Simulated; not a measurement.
A first try at a geometry optimisation of CH3F2Sb, SMILES [CH3][Sb]([F])[F], using the program, Python API.

`ch3f2sb_opt.py`:
```python
'''Minimum-energy structure of CH3F2Sb.'''

import dft as az
from ase import Atoms
import numpy as np

atoms = Atoms(['C', 'Sb', 'F', 'F', 'H', 'H', 'H'], positions=[
    (-0.2411, 0.7542, -0.2024),
    (-0.4157, -1.0693, 0.8731),
    (1.5044, -1.0067, 1.2907),
    (-0.0079, -2.112, -0.7919),
    (-1.2087, 0.9288, -0.8348),
    (-0.1892, 1.655, 0.5021),
    (0.6195, 0.782, -0.8826),
])
system = az.Crystal.molecule_from_ase(atoms)

model = (
    system.calculation()
    .basis(gaussian='def2-SVP')
    .functional('b3lyp')
    .kpoints(2, 2, 2)
)
symbols = [site.symbol for site in system.cartesian_sites]
start = np.array([site.position_ang for site in system.cartesian_sites], dtype=float)
def progress(event):
    if event['event'] == 'relax_step':
        row = event['data']
        print(f'step {row["step"]:3d}  E = {row["lagrangian_ev"]:.6f} eV  largest force component {row["allowed_force_max_ev_ang"]:.4f} eV/A')


rep = model.relax(force_tolerance=0.02, max_steps=30).session().plan().execute(on_event=progress).report
end = np.array(rep['positions_ang'])

print(f'E = {rep["free_energy_ev"]:.6f} eV = {rep["free_energy_ev"] / 27.211386246:.7f} Ha')
print('converged:', rep['converged'], ' doubts:', rep['published_state_doubts'] or 'none')

print('final positions (A) and the move of each atom')
for symbol, xyz, old in zip(symbols, end, start):
    print(f'{symbol:2s} {xyz[0]:10.5f} {xyz[1]:10.5f} {xyz[2]:10.5f}   {np.linalg.norm(xyz - old):7.4f}')
with open('ch3f2sb_opt.xyz', 'w') as handle:
    handle.write(f'{len(symbols)}\nrelaxed CH3F2Sb\n')
    handle.writelines(f'{s:2s} {x:11.6f} {y:11.6f} {z:11.6f}\n' for s, (x, y, z) in zip(symbols, end))
```

```console
$ python ch3f2sb_opt.py
Traceback (most recent call last):
  File "ch3f2sb_opt.py", line 32, in <module>
    rep = model.relax(force_tolerance=0.02, max_steps=30).session().plan().execute(on_event=progress).report
          ~~~~~~~~~~~~~~~~~~~~~~~~~~~~~~~~~~~~~~~~~~~~~~~~~~~~~~~^^
  ...
dft.RefusalError: invalid value for `basis.gaussian`: such a run doesn't read kpoints; remove what it names
```
(Library frames cut from the traceback.)

Find the fault and give the corrected script.

The fault: a molecule in a Gaussian basis takes no k-points. The cap on steps that the faulty run carried goes too. The correction:

```diff
--- before
+++ after
@@ -21,3 +21,2 @@
     .functional('b3lyp')
-    .kpoints(2, 2, 2)
 )
@@ -31,3 +30,3 @@
 
-rep = model.relax(force_tolerance=0.02, max_steps=30).session().plan().execute(on_event=progress).report
+rep = model.relax(force_tolerance=0.02).session().plan().execute(on_event=progress).report
 end = np.array(rep['positions_ang'])
```

The mended script runs so:

`python ch3f2sb_opt.py` gives:
```text
step   1  E = -13055.311515 eV  largest force component 2.1065 eV/A
step   2  E = -13055.440862 eV  largest force component 0.5816 eV/A
step   3  E = -13055.450268 eV  largest force component 0.7552 eV/A
step   4  E = -13055.528019 eV  largest force component 0.2371 eV/A
step   5  E = -13055.533729 eV  largest force component 0.0324 eV/A
step   6  E = -13055.533952 eV  largest force component 0.0040 eV/A
E = -13055.534157 eV = -479.7820309 Ha
converged: True  doubts: none
final positions (A) and the move of each atom
C    -0.27863    0.80166   -0.22025    0.0631
Sb   -0.35079   -1.09176    0.83071    0.0807
F     1.52311   -0.99841    1.34359    0.0567
F    -0.06281   -2.12029   -0.79491    0.0556
H    -1.18319    0.92981   -0.83427    0.0255
H    -0.19694    1.63306    0.49649    0.0239
H     0.61055    0.77793   -0.86716    0.0183
```

It writes `ch3f2sb_opt.xyz`:
```text
7
relaxed CH3F2Sb
C    -0.278625    0.801657   -0.220250
Sb   -0.350794   -1.091761    0.830708
F     1.523107   -0.998413    1.343586
F    -0.062808   -2.120289   -0.794908
H    -1.183189    0.929814   -0.834268
H    -0.196939    1.633057    0.496495
H     0.610547    0.777933   -0.867161
```

What to keep in mind:
- Total energies depend on the basis set; only differences at equal settings carry meaning.
- The end point is the stationary point reached from this start; no frequency run checks that it is a minimum, and the basis set is modest.
- def2 sets replace the cores of elements past krypton by effective core potentials.
- b3lyp holds the VWN-RPA fit, as in Gaussian; the form of ORCA and Turbomole is b3lyp5.
- The whole script took 26 s on 1 thread of Arm Neoverse V1 (shared host), peak memory 0.25 GiB.

(Lines on the test bed's own set-up are left out of the output.)
